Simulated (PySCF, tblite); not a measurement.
**C6H12Ge2: geometry, infrared bands and NMR shifts**

Wanted: the infrared bands and NMR shifts of C6H12Ge2 (`C=CC[C@@H]1C=[C]1[GeH2][GeH3]`), by calculation.

Programs: tblite 0.8.0 and PySCF 2.14.0, with density-fitted response routines of our own. Each step states its level of theory. These are calculated values for one molecule in the gas phase, unless marked as measured. Atoms count from 0, in the outputs and in this text.

## 1. The starting structure

20 atoms, charge 0, multiplicity 1; geometry from: force field or distance geometry start.

Bonds of the start (Å): C0–C1 1.35, C1–C2 1.49, C2–C3 1.53, C3–C4 1.39, C4–C5 1.45, C5–Ge6 1.91, Ge6–Ge7 2.40, C5–C3 1.40, C0–H8 1.08, C0–H9 1.10, C1–H10 1.08, C2–H11 1.12, C2–H12 1.13, C3–H13 1.12, C4–H14 1.08, Ge6–H15 1.54, Ge6–H16 1.55, Ge7–H17 1.55, Ge7–H18 1.55, Ge7–H19 1.55.

## 2. Geometry optimisation with GFN2-xTB

Job settings and geometry (Å):

```
{"job": {"kind": "relax", "xc": "GFN2-xTB", "basis": "xTB"}, "charge": 0, "multiplicity": 1}
C      3.004200     0.433800     1.655800
C      2.617700     0.774600     0.407700
C      1.193900     0.713700    -0.013200
C      0.691000    -0.725500    -0.089900
C      0.856700    -1.364600    -1.315200
C     -0.452500    -0.903300    -0.881300
Ge    -2.329400    -0.673300    -1.165400
Ge    -3.241500     0.481000     0.727200
H      4.045000     0.494600     1.945500
H      2.261900     0.103500     2.393700
H      3.370800     1.113800    -0.288400
H      1.088600     1.224400    -1.001200
H      0.554800     1.283400     0.719200
H      0.734800    -1.391000     0.809700
H      1.486300    -1.829000    -2.062800
H     -2.564200     0.163600    -2.431800
H     -3.004400    -2.060200    -1.305900
H     -3.022600    -0.376300     2.001000
H     -2.535500     1.846900     0.885800
H     -4.760900     0.700500     0.511300
```

Command:

```console
$ OMP_NUM_THREADS=1 python probes_run.py task.json out
```

This one command runs all jobs of the session in turn.

The program printed:

```text
step      E/eV     max force
  0    -615.90800    6.011
  1    -616.83037    2.026
  2    -616.92989    2.956
  3    -617.04577    0.804
  4    -617.09837    1.075
  5    -617.13929    0.548
  6    -617.16228    0.373
  7    -617.17305    0.226
  8    -617.18065    0.224
  9    -617.18850    0.205
 10    -617.19508    0.190
 11    -617.20033    0.188
 12    -617.20413    0.170
 13    -617.20723    0.135
 14    -617.20964    0.122
 15    -617.21140    0.084
 16    -617.21277    0.088
 17    -617.21399    0.077
 18    -617.21519    0.089
 19    -617.21624    0.085
 20    -617.21701    0.054
 21    -617.21756    0.058
 22    -617.21808    0.058
 23    -617.21868    0.067
 24    -617.21934    0.071
 25    -617.21994    0.056
 26    -617.22046    0.057
 27    -617.22100    0.063
 28    -617.22162    0.069
 29    -617.22224    0.062
 30    -617.22280    0.057
 31    -617.22333    0.060
 32    -617.22393    0.063
 33    -617.22462    0.065
 34    -617.22530    0.060
 35    -617.22593    0.060
 36    -617.22662    0.069
 37    -617.22754    0.104
 38    -617.22870    0.106
 39    -617.22998    0.078
 40    -617.23134    0.104
 41    -617.23282    0.122
 42    -617.23460    0.119
 43    -617.23667    0.112
 44    -617.23858    0.083
 45    -617.24009    0.078
 46    -617.24167    0.120
 47    -617.24097    0.227
 48    -617.24520    0.166
 49    -617.24692    0.128
 50    -617.25148    0.132
 51    -617.25294    0.127
 52    -617.25760    0.131
 53    -617.25964    0.108
 54    -617.26098    0.104
 55    -617.26243    0.187
 56    -617.26400    0.111
 57    -617.26537    0.066
 58    -617.26599    0.046
 59    -617.26640    0.041
 60    -617.26688    0.040
 61    -617.26717    0.050
 62    -617.26743    0.042
 63    -617.26769    0.046
 64    -617.26802    0.050
 65    -617.26845    0.058
 66    -617.26898    0.054
 67    -617.26954    0.078
 68    -617.26996    0.055
 69    -617.27035    0.061
 70    -617.27075    0.058
 71    -617.27141    0.055
 72    -617.27187    0.070
 73    -617.27245    0.060
 74    -617.27300    0.066
 75    -617.27372    0.068
 76    -617.27452    0.058
 77    -617.27526    0.060
 78    -617.27579    0.053
 79    -617.27620    0.053
 80    -617.27653    0.038
 81    -617.27680    0.048
 82    -617.27699    0.072
 83    -617.27718    0.032
 84    -617.27734    0.025
 85    -617.27759    0.034
 86    -617.27774    0.038
 87    -617.27794    0.034
 88    -617.27810    0.040
 89    -617.27834    0.044
 90    -617.27867    0.056
 91    -617.27906    0.053
 92    -617.27935    0.033
 93    -617.27953    0.033
 94    -617.27967    0.029
 95    -617.27987    0.037
 96    -617.28012    0.041
 97    -617.28031    0.028
 98    -617.28040    0.016
 99    -617.28046    0.016
100    -617.28052    0.019
101    -617.28060    0.021
102    -617.28068    0.018
103    -617.28074    0.014
104    -617.28079    0.015
105    -617.28084    0.018
106    -617.28089    0.019
107    -617.28095    0.019
108    -617.28101    0.020
109    -617.28109    0.034
110    -617.28119    0.031
111    -617.28131    0.032
112    -617.28149    0.030
113    -617.28168    0.034
114    -617.28198    0.051
115    -617.28230    0.055
116    -617.28256    0.041
117    -617.28270    0.041
118    -617.28283    0.033
119    -617.28301    0.029
120    -617.28333    0.043
121    -617.28374    0.063
122    -617.28433    0.077
123    -617.28492    0.067
124    -617.28548    0.066
125    -617.28601    0.068
126    -617.28636    0.076
127    -617.28739    0.112
128    -617.28852    0.103
129    -617.28968    0.168
130    -617.29153    0.126
131    -617.29295    0.073
132    -617.29381    0.081
133    -617.29458    0.074
134    -617.29567    0.129
135    -617.29641    0.067
136    -617.29697    0.055
137    -617.29759    0.060
138    -617.29829    0.053
139    -617.29860    0.050
140    -617.29894    0.069
141    -617.29947    0.086
142    -617.29992    0.040
143    -617.30018    0.025
144    -617.30030    0.022
145    -617.30041    0.028
146    -617.30052    0.030
147    -617.30064    0.030
148    -617.30075    0.021
149    -617.30084    0.020
150    -617.30092    0.020
151    -617.30100    0.020
152    -617.30107    0.026
153    -617.30115    0.029
154    -617.30125    0.028
155    -617.30135    0.020
156    -617.30146    0.022
157    -617.30155    0.023
158    -617.30165    0.026
159    -617.30175    0.026
160    -617.30187    0.022
161    -617.30202    0.026
162    -617.30221    0.039
163    -617.30246    0.049
164    -617.30278    0.054
165    -617.30318    0.049
166    -617.30363    0.039
167    -617.30413    0.062
168    -617.30464    0.072
169    -617.30518    0.076
170    -617.30567    0.063
171    -617.30620    0.047
172    -617.30660    0.052
173    -617.30705    0.076
174    -617.30756    0.069
175    -617.30813    0.055
176    -617.30852    0.042
177    -617.30882    0.037
178    -617.30908    0.030
179    -617.30921    0.031
180    -617.30929    0.033
181    -617.30940    0.024
182    -617.30953    0.022
183    -617.30963    0.022
184    -617.30974    0.022
185    -617.30983    0.020
186    -617.30992    0.020
187    -617.30999    0.017
188    -617.31006    0.015
189    -617.31011    0.019
190    -617.31015    0.020
191    -617.31019    0.024
192    -617.31024    0.016
193    -617.31027    0.011
194    -617.31029    0.010
195    -617.31031    0.009
```

Hardware: 1 thread of Intel Xeon Platinum 8488C, shared host.

The steps of the relaxation: (not every step is listed)

| step | energy from step 0 (eV) | largest force (eV/Å) |
| --- | --- | --- |
| 0 | 0.0000 | 6.0112 |
| 1 | -0.9224 | 2.0261 |
| 2 | -1.0219 | 2.9559 |
| 3 | -1.1378 | 0.8043 |
| 4 | -1.1904 | 1.0753 |
| 5 | -1.2313 | 0.5478 |
| 6 | -1.2543 | 0.3735 |
| 7 | -1.2650 | 0.2263 |
| 8 | -1.2726 | 0.2239 |
| 26 | -1.3125 | 0.0569 |
| 44 | -1.3306 | 0.0828 |
| 62 | -1.3594 | 0.0416 |
| 80 | -1.3685 | 0.0377 |
| 98 | -1.3724 | 0.0163 |
| 116 | -1.3746 | 0.0409 |
| 134 | -1.3877 | 0.1285 |
| 152 | -1.3931 | 0.0259 |
| 170 | -1.3977 | 0.0631 |
| 188 | -1.4021 | 0.0151 |
| 190 | -1.4022 | 0.0199 |
| 191 | -1.4022 | 0.0237 |
| 192 | -1.4022 | 0.0157 |
| 193 | -1.4023 | 0.0108 |
| 194 | -1.4023 | 0.0101 |
| 195 | -1.4023 | 0.0092 |

Distances of close pairs at the start and the end, largest changes first:

| bond | before (Å) | after (Å) | change (Å) |
| --- | --- | --- | --- |
| C4–C5 | 1.454 | 1.308 | -0.146 |
| C3–C5 | 1.402 | 1.517 | +0.115 |
| C3–C4 | 1.392 | 1.487 | +0.095 |
| Ge7–H17 | 1.551 | 1.498 | -0.052 |
| Ge7–H19 | 1.550 | 1.499 | -0.051 |
| Ge7–H18 | 1.546 | 1.499 | -0.047 |
| Ge6–H16 | 1.549 | 1.507 | -0.042 |
| C2–H12 | 1.127 | 1.095 | -0.032 |

The next job starts from the end point, and lists it.

## 3. Infrared spectrum with GFN2-xTB

Job settings and geometry (Å):

```
{"job": {"kind": "ir", "xc": "GFN2-xTB", "basis": "xTB"}, "charge": 0, "multiplicity": 1}
C      3.042633     0.588267     1.887169
C      2.477030     0.562829     0.695461
C      1.014938     0.363498     0.451748
C      0.761068    -0.894640    -0.364704
C      0.660284    -0.831458    -1.847116
C     -0.482023    -0.990279    -1.229271
Ge    -2.385298    -0.973075    -1.068483
Ge    -2.996346     0.796324     0.397459
H      4.103726     0.721298     2.015068
H      2.463842     0.482340     2.790591
H      3.079110     0.669034    -0.197988
H      0.616794     1.222669    -0.099757
H      0.483497     0.294981     1.406539
H      1.148476    -1.797535     0.103376
H      1.205414    -0.720827    -2.753583
H     -2.985449    -0.875234    -2.448399
H     -2.794558    -2.322286    -0.535798
H     -2.623371     0.520298     1.822264
H     -2.330461     2.095549     0.056939
H     -4.464452     1.098927     0.420306
```

The program printed:

```text
mode    cm-1     km/mol
  1      12.7      0.09
  2      31.6      0.03
  3      37.6      0.02
  4      66.0      0.12
  5      69.4      0.00
  6     107.5      1.92
  7     163.5      0.07
  8     240.1      3.81
  9     257.9      0.42
 10     315.5     43.56
 11     350.8      1.70
 12     391.7     11.22
 13     415.3     41.98
 14     442.2      1.90
 15     452.0      2.36
 16     480.5     14.35
 17     612.1    295.03
 18     629.3    442.77
 19     639.3     10.99
 20     684.5     37.38
 21     779.5    459.74
 22     849.4    112.08
 23     865.0     79.42
 24     868.2    160.03
 25     868.9     34.74
 26     894.4     15.52
 27     914.7      1.22
 28     932.3      8.03
 29     966.4      5.40
 30    1001.8      9.29
 31    1023.5     12.27
 32    1035.1      4.73
 33    1115.8      7.80
 34    1189.1      3.02
 35    1220.7      1.79
 36    1265.9      3.54
 37    1302.7      0.59
 38    1345.7     19.99
 39    1416.5      2.98
 40    1464.2      0.86
 41    1719.3     20.93
 42    1776.6     26.48
 43    1895.6    260.41
 44    1938.9    267.84
 45    1959.6    425.14
 46    2028.9    557.92
 47    2032.5    585.29
 48    2923.7     42.85
 49    2940.2     40.80
 50    2968.3     77.91
 51    3053.1     36.66
 52    3095.1     24.52
 53    3120.8     62.52
 54    3210.1     10.14
```

Hardware: 1 thread of Intel Xeon Platinum 8488C, shared host.

Which atoms move in the most intense modes:

| cm⁻¹ | km/mol | atoms |
| --- | --- | --- |
| 612 | 295.0 | H15 75 % |
| 629 | 442.8 | H16 70 % |
| 780 | 459.7 | H16 20 %, H17 19 %, H19 19 %, H15 19 % |
| 1896 | 260.4 | H15 53 %, H16 40 % |
| 1939 | 267.8 | H19 33 %, H18 31 %, H17 29 % |
| 1960 | 425.1 | H16 56 %, H15 42 % |
| 2029 | 557.9 | H19 51 %, H18 47 % |
| 2032 | 585.3 | H17 67 %, H18 17 %, H19 13 % |

## 4. Nuclear shieldings: PBE0/pcSseg-1

Same as in step 3 but for these lines:

```diff
@@ -1,2 +1,2 @@
-{"job": {"kind": "ir", "xc": "GFN2-xTB", "basis": "xTB"}, "charge": 0, "multiplicity": 1}
+{"job": {"kind": "nmr", "xc": "PBE0", "basis": "pcSseg-1"}, "charge": 0, "multiplicity": 1}
 C      3.042633     0.588267     1.887169
```

Method: GIAO PBE0/pcSseg-1 NMR shielding, non-relativistic, gas phase.

The program printed:

```text
coarse grid: 75576 points
cycle   1  E = -4388.3525406441  dE = -3.382e-01  |g| = 1.224e+00  |ddm| = 4.236e+00
cycle   2  E = -4388.3204633737  dE =  3.208e-02  |g| = 1.207e+00  |ddm| = 1.248e+00
cycle   3  E = -4388.4629047074  dE = -1.424e-01  |g| = 1.172e-01  |ddm| = 8.004e-01
cycle   4  E = -4388.4645600572  dE = -1.655e-03  |g| = 5.199e-02  |ddm| = 1.438e-01
cycle   5  E = -4388.4652247744  dE = -6.647e-04  |g| = 1.273e-02  |ddm| = 5.252e-02
cycle   6  E = -4388.4652604118  dE = -3.564e-05  |g| = 4.349e-03  |ddm| = 1.292e-02
cycle   7  E = -4388.4652648260  dE = -4.414e-06  |g| = 1.086e-03  |ddm| = 4.747e-03
final grid: 157792 points
cycle   8  E = -4388.4652454732  dE =  4.590e-07  |g| = 1.844e-03  |ddm| = 3.582e-03
cycle   9  E = -4388.4652434484  dE =  2.025e-06  |g| = 3.414e-03  |ddm| = 4.557e-03
cycle  10  E = -4388.4652463151  dE = -2.867e-06  |g| = 2.750e-04  |ddm| = 2.849e-03
cycle  11  E = -4388.4652463317  dE = -1.656e-08  |g| = 4.732e-05  |ddm| = 2.419e-04
cycle  12  E = -4388.4652463323  dE = -5.657e-10  |g| = 1.598e-05  |ddm| = 6.259e-05
converged SCF energy = -4388.4652463323

GIAO shielding tensors (ppm)
atom      isotropic    diamagn.    paramagn.     s11        s22        s33       span
  0 C       66.047     252.678    -186.631    -44.357     86.410    156.087    200.443
  1 C       40.470     255.607    -215.137    -82.181     46.480    157.111    239.292
  2 C      135.187     248.028    -112.842    114.159    135.795    155.606     41.447
  3 C      165.037     246.214     -81.177    115.147    137.661    242.303    127.156
  4 C       42.698     260.560    -217.862   -118.593     71.001    175.686    294.279
  5 C       53.989     264.174    -210.186    -86.657     57.737    190.886    277.543
  6 Ge    1587.173    2753.016   -1165.843   1514.171   1579.855   1667.493    153.322
  7 Ge    1679.247    2756.405   -1077.157   1655.569   1666.550   1715.623     60.054
  8 H       26.473      27.231      -0.758     23.690     25.139     30.591      6.902
  9 H       26.327      31.758      -5.431     23.232     25.232     30.518      7.286
 10 H       25.490      30.905      -5.415     23.038     24.380     29.053      6.014
 11 H       30.587      33.317      -2.730     26.442     31.972     33.348      6.906
 12 H       29.038      34.679      -5.641     24.138     30.996     31.982      7.844
 13 H       30.357      32.753      -2.395     24.602     28.105     38.366     13.764
 14 H       23.177      35.029     -11.851     18.050     24.505     26.978      8.928
 15 H       27.225      27.684      -0.459     20.032     22.218     39.425     19.393
 16 H       27.261      28.137      -0.876     20.923     21.398     39.463     18.540
 17 H       28.297      29.923      -1.626     21.402     23.261     40.226     18.824
 18 H       28.527      29.726      -1.200     21.559     23.954     40.067     18.508
 19 H       28.370      28.603      -0.233     21.240     22.245     41.624     20.384
```

Run time: 74 s. Hardware: 1 thread of Intel Xeon Platinum 8488C, shared host; peak memory 1.2 GiB.

Shifts follow as δ = σ(reference) − σ, with reference shieldings (ppm) from runs at the same level and on the same kind of geometry: ¹H TMS 31.72, ¹³C TMS 186.9, ⁷³Ge GeMe4 1331. The references are single molecules in the gas phase. Atoms listed in one row are averaged.

| atoms | environment | σ (ppm) | δ (ppm) |
| --- | --- | --- | --- |
| C1 | alkene CH | 40.5 | 146.5 |
| C4 | alkene CH | 42.7 | 144.2 |
| C5 | fully substituted alkene carbon | 54.0 | 132.9 |
| C0 | terminal =CH2 carbon | 66.0 | 120.9 |
| C2 | allylic sp3 CH2 | 135.2 | 51.7 |
| C3 | three-membered-ring carbon | 165.0 | 21.9 |
| H14 | hydrogen on an alkene CH | 23.18 | 8.54 |
| H10 | hydrogen on an alkene CH | 25.49 | 6.23 |
| H9 | hydrogen on a terminal =CH2 carbon | 26.33 | 5.39 |
| H8 | hydrogen on a terminal =CH2 carbon | 26.47 | 5.24 |
| H15 | hydrogen on a germanium bonded to C, Ge | 27.23 | 4.49 |
| H16 | hydrogen on a germanium bonded to C, Ge | 27.26 | 4.46 |
| H17, H18, H19 | hydrogen on a germanium bonded to Ge | 28.40 | 3.32 |
| H12 | hydrogen on an allylic sp3 CH2 | 29.04 | 2.68 |
| H13 | hydrogen on a three-membered-ring carbon | 30.36 | 1.36 |
| H11 | hydrogen on an allylic sp3 CH2 | 30.59 | 1.13 |
| Ge6 | germanium bonded to C, Ge, 2 H | 1587 | -256 |
| Ge7 | germanium bonded to Ge, 3 H | 1679 | -348 |

Charges from the same density, by scheme (e):

| atoms | Mulliken | IAO | Hirshfeld | ESP fit |
| --- | --- | --- | --- | --- |
| C0 | -0.15 | -0.33 | -0.11 | -0.48 |
| C1 | -0.22 | -0.12 | -0.04 | -0.16 |
| C2 | -0.13 | -0.27 | -0.08 | -0.05 |
| C3 | -0.18 | -0.11 | -0.05 | -0.01 |
| C4 | -0.12 | -0.15 | -0.04 | -0.23 |
| C5 | -0.28 | -0.25 | -0.10 | -0.14 |
| Ge6 | 0.33 | 0.39 | 0.26 | 0.21 |
| Ge7 | -0.03 | 0.20 | 0.21 | 0.09 |

Mayer bond orders: C0–C1 1.99, C1–C2 1.04, C2–C3 0.98, C3–C4 0.94, C4–C5 1.74, C5–Ge6 0.79, Ge6–Ge7 0.91, C5–C3 0.89.

Ring of atoms C3, C4, C5: NICS(0) -28.1, NICS(1) -7.7, NICS(1)zz -15.4 ppm (means of both faces).

In rings of three or four atoms NICS is ruled by the nearby σ bonds, so it says little on aromaticity.

Orbitals, density, ELF and potential are computed afterwards from the orbital file.

Frontier orbitals at PBE0/pcSseg-1, with the share of their density that lies nearest to each atom:

| orbital | energy (eV) | lies on |
| --- | --- | --- |
| HOMO | -7.03 | C4, C5 about 18 % each; C0 15 %; C1 10 % |
| LUMO | -0.63 | C4, C5 about 29 % each; H14 9 %; Ge6 8 % |

ELF in a plane through or near 6 of the atoms.

Ten even steps from ' ' (0.00) to '@' (1.00):
```
                                                        
                                                        
                                                        
                                ..::..                  
                              ..%%@@%%::..==++::        
            ..====            --@@@@@@==++@@@@@@        
          ..--%%%%::  --%%--  ..%%%%--..**@@@@@@::      
      ++@@%%**##%%..  @@@@@@    ----::==--##%%##..      
      @@@@@@**##++::..@@@@@@..  ..==::::==--..          
      %%@@@@##**@@++##==**==    ..**%%%%**--            
        ::::..==**++++##@@##======::--++::::            
              ::==..  ++::..%%**%%--**##::**--          
                      **##****::--##..::%%@@%%--        
                      ==##**##%%**++::++@@@@%%--        
                      ..==++####==..  ..**##--          
                        ::--====..                      
                                                        
                                                        
                                                        
                                                        
```
The map spans 14.3 Å across and 11.2 Å up, centred on the molecule. Atoms in the plane (x, y in Å): C0 (-3.5, 0.9), C3 (-0.5, -1.0), C5 (0.9, -1.4), Ge6 (2.7, -0.8), H8 (-4.5, 0.8), H12 (-0.9, 1.1).

On the surface of density 0.002 e/bohr³ the electrostatic potential runs from -0.73 V near C0 to 1.05 V near H14.

## 5. Results

| quantity | value |
| --- | --- |
| strongest single infrared mode (GFN2-xTB) | 2032 cm⁻¹, 585 km/mol |
| zero-point energy (GFN2-xTB) | 89.2 kcal/mol |
| ¹³C shifts against TMS (PBE0/pcSseg-1) | 146.5, 144.2, 132.9, 120.9, 51.7, 21.9 ppm |
| ¹H shifts against TMS (PBE0/pcSseg-1, means over atoms taken as alike) | 8.54, 6.23, 5.39, 5.24, 4.49, 4.46, 3.32, 2.68, 1.36, 1.13 ppm |
| ⁷³Ge shifts against GeMe4 (PBE0/pcSseg-1) | -256, -348 ppm |
| surface potential, least and greatest | -0.73 V and 1.05 V |

**Reading.** Relaxing lowered the energy by 1.402 eV in 195 steps; the close pair that moved most is C4–C5, from 1.454 to 1.308 Å. No mode is imaginary among the 54: a minimum at this level. Unscaled tight-binding wavenumbers are off by several per cent, some by more. Its intensities can rank the bands wrongly. At PBE0/pcSseg-1: The largest span, 294 ppm, is at C4, where the paramagnetic term is -218 ppm. By nearest atom (PBE0/pcSseg-1), the HOMO sits on C4, C5 about 18 % each; C0 15 % and the LUMO on C4, C5 about 29 % each; H14 9 %. Spin-orbit coupling is left out, which matters for shieldings and couplings at and beside the heavy atoms.
